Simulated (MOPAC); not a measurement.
**GaH3SO (SMILES [OH][GaH][SH]): PM6**

Aim: the vertical ionisation energy of GaH3SO at PM6, from 2 runs. 

The results are computed with MOPAC 23.2.5.

5 further runs of the same task are left out: 5 set aside as unsound or not needed.

### Step 1. The system as given

GaH3SO: 6 atoms, total charge 0, spin state singlet. As SMILES, `[OH][GaH][SH]`. Geometry: optimised at PM6. This is one conformer, not always the lowest.

Bond lengths: O1–Ga2 1.810 Å, Ga2–S3 2.204 Å, O1–H4 0.953 Å, Ga2–H5 1.476 Å, S3–H6 1.359 Å. Angles: O1–Ga2–S3 102.3°, O1–Ga2–H5 122.8°, S3–Ga2–H5 135.0°, Ga2–O1–H4 123.0°, Ga2–S3–H6 100.5°.

### Step 2. The harmonic vibrations at PM6

File input.mop:

```
FORCE THERMO(200,600,200) PM6 AUX(PRECISION=6) T=10M THREADS=1
GaH3OS, PM6
[OH][GaH][SH]
O     -1.185140 1    -0.585905 1    -0.090791 1
Ga     0.311539 1     0.327353 1    -0.540041 1
S      1.449480 1     0.317838 1     1.347369 1
H     -1.892901 1    -0.757442 1    -0.704812 1
H      0.539424 1     0.872122 1    -1.893135 1
H      0.596406 1    -0.375156 1     2.146332 1
```

Run with:

```
$ mopac input.mop
```

input.out:

```text
MOPAC v23.2.5
PM6 CALCULATION RESULTS
[...]
           Empirical Formula: H3 O Ga S  =     6 atoms
      MOLECULAR POINT GROUP   :   Cs
[...]
 DIPOLE           X         Y         Z       TOTAL
 POINT-CHG.     1.034    -1.905     0.002     2.168
 HYBRID        -0.758    -0.042    -0.000     0.760
 SUM            0.276    -1.948     0.002     1.967
          GRADIENT NORM =   0.01984
[...]
          ZERO POINT ENERGY      17.332 KCAL/MOL
[...]
 FREQUENCY           121.53         O 1 -- Ga2         +60.0% (322.6%)      2.2%
[...]
 FREQUENCY           281.05         S 3 -- H 6         +89.1% ( 97.2%)      0.0%
[...]
 FREQUENCY           837.42         O 1 -- H 4         +75.9% ( 92.8%)     32.1%
[...]
 FREQUENCY          2392.49         Ga2 -- H 5         +99.9% (100.0%)    100.0%
[...]
 FREQUENCY          2435.29         O 1 -- H 4         +99.5% ( 99.9%)     97.5%
[...]
 FREQUENCY          2643.64         S 3 -- H 6         +99.9% (100.0%)     99.9%
[...]
   TEMP. (K)   PARTITION FUNCTION   H.O.F.    ENTHALPY  HEAT CAPACITY ENTROPY
                                   KCAL/MOL   CAL/MOLE    CAL/K/MOL  CAL/K/MOL
 298.00  VIB.     0.4961D+01                  1476.0856    10.8858     8.1361
         ROT.     0.7913D+05                   888.2803     2.9808    25.3941
         INT.     0.3926D+06                  2364.3659    13.8666    33.5303
         TRA.     0.1284D+28                  1480.4672     4.9680    40.2795
         TOT.                      -58.539    3844.8331    18.8346    73.8098
 200.00  VIB.     0.2284D+01                   577.6557     7.1951     4.5294
         ROT.     0.4351D+05                   596.1613     2.9808    24.2054
[...]
           FORCE CONSTANT IN CARTESIAN COORDINATES (Millidynes/A)
    ATOM   CHEMICAL       X               Y               Z
   NUMBER   SYMBOL  FORCE CONSTANT  FORCE CONSTANT  FORCE CONSTANT
      1       O        5.134941        2.070999        0.197605
      2      Ga        5.618356        5.679728        0.496400
      3       S        3.892158        3.636846        0.090445
      4       H        1.697059        2.004202        0.097699
      5       H        1.139526        2.424943        0.114140
      6       H        3.399027        0.949756        0.047136
[...]
 * JOB ENDED NORMALLY *
[...]
```

It took 0.14 s on 1 thread of AMD EPYC 7B13 (Zen 3), shared host.

### Step 3. The doublet cation: a single-point energy at PM6

File job.mop:

```
PM6 UHF CHARGE=1 DOUBLET DISP 1SCF AUX(PRECISION=9) THREADS=1
PM6 energy

O -1.185140 1 -0.585905 1 -0.090791 1
Ga 0.311539 1 0.327353 1 -0.540041 1
S 1.449480 1 0.317838 1 1.347369 1
H -1.892901 1 -0.757442 1 -0.704812 1
H 0.539424 1 0.872122 1 -1.893135 1
H 0.596406 1 -0.375156 1 2.146332 1
```

Run with:

```
$ mopac job.mop
```

job.out:

```text
MOPAC v23.2.5
PM6 CALCULATION RESULTS
[...]
           Empirical Formula: H3 O Ga S  =     6 atoms
      MOLECULAR POINT GROUP   :   Cs
[...]
     SCF FIELD WAS ACHIEVED
[...]
                              SUM =        155.64458 KCAL/MOL = FINAL HEAT OF FORMATION
          TOTAL ENERGY            =       -558.12452 EV
          ELECTRONIC ENERGY       =      -1213.53444 EV
          CORE-CORE REPULSION     =        655.40992 EV
          COSMO AREA              =        105.19 SQUARE ANGSTROMS
          COSMO VOLUME            =         89.85 CUBIC ANGSTROMS
          IONIZATION POTENTIAL    =         16.291840 EV
          ALPHA SOMO LUMO (EV)    =        -16.708 -6.549
          BETA  SOMO LUMO (EV)    =        -16.292 -8.934
          NO. OF ALPHA ELECTRONS  =          9
          NO. OF BETA  ELECTRONS  =          8
          MOLECULAR WEIGHT        =        120.8181         POINT GROUP:  Cs
[...]
                             CARTESIAN COORDINATES
   1    O       -1.185140000    -0.585905000    -0.090791000
   2   Ga        0.311539000     0.327353000    -0.540041000
   3    S        1.449480000     0.317838000     1.347369000
   4    H       -1.892901000    -0.757442000    -0.704812000
   5    H        0.539424000     0.872122000    -1.893135000
   6    H        0.596406000    -0.375156000     2.146332000
           Empirical Formula: H3 O Ga S  =     6 atoms
      MOLECULAR POINT GROUP   :   Cs
[...]
              NET ATOMIC CHARGES AND DIPOLE CONTRIBUTIONS
  ATOM NO.   TYPE          CHARGE      No. of ELECS.   s-Pop       p-Pop       d-Pop
    1          O          -0.556323        6.5563     1.75686     4.79946
    2         Ga           0.211575        2.7884     1.27715     1.51128
    3          S           0.541525        5.4585     1.89110     3.40300     0.16437
    4          H           0.364887        0.6351     0.63511
    5          H           0.223263        0.7767     0.77674
    6          H           0.215073        0.7849     0.78493
 DIPOLE           X         Y         Z       TOTAL
 POINT-CHG.     3.204     1.016     2.006     3.914
 HYBRID        -0.490    -0.364     0.355     0.707
 SUM            2.713     0.651     2.361     3.655
[...]
                    (S**2)  =    0.765726
[...]
 * JOB ENDED NORMALLY *
[...]
```

It took 0.04 s on 1 thread of AMD EPYC 7B13 (Zen 3), shared host.

### Step 4. What came out

Level: PM6.

```
                                          quantity           value
                     run 2, PM6: heat of formation  -58.5 kcal/mol
            run 2, PM6: lowest harmonic wavenumber        122 cm⁻¹
           run 2, PM6: highest harmonic wavenumber       2644 cm⁻¹
                     run 2, PM6: zero-point energy     72.5 kJ/mol
                      doublet cation: total energy    -20.51070 Eh
        doublet cation: HOMO energy (over α and β)       -16.29 eV
        doublet cation: LUMO energy (over α and β)        -8.93 eV
                 doublet cation: heat of formation  155.6 kcal/mol
                              doublet cation: ⟨S²⟩           0.766
vertical ionisation energy (to the doublet cation)        9.288 eV
```

In words: The vertical ionisation energy comes to 9.29 eV (896 kJ/mol). All 12 modes (run 2, PM6) are real, so the shape is a minimum at this level.
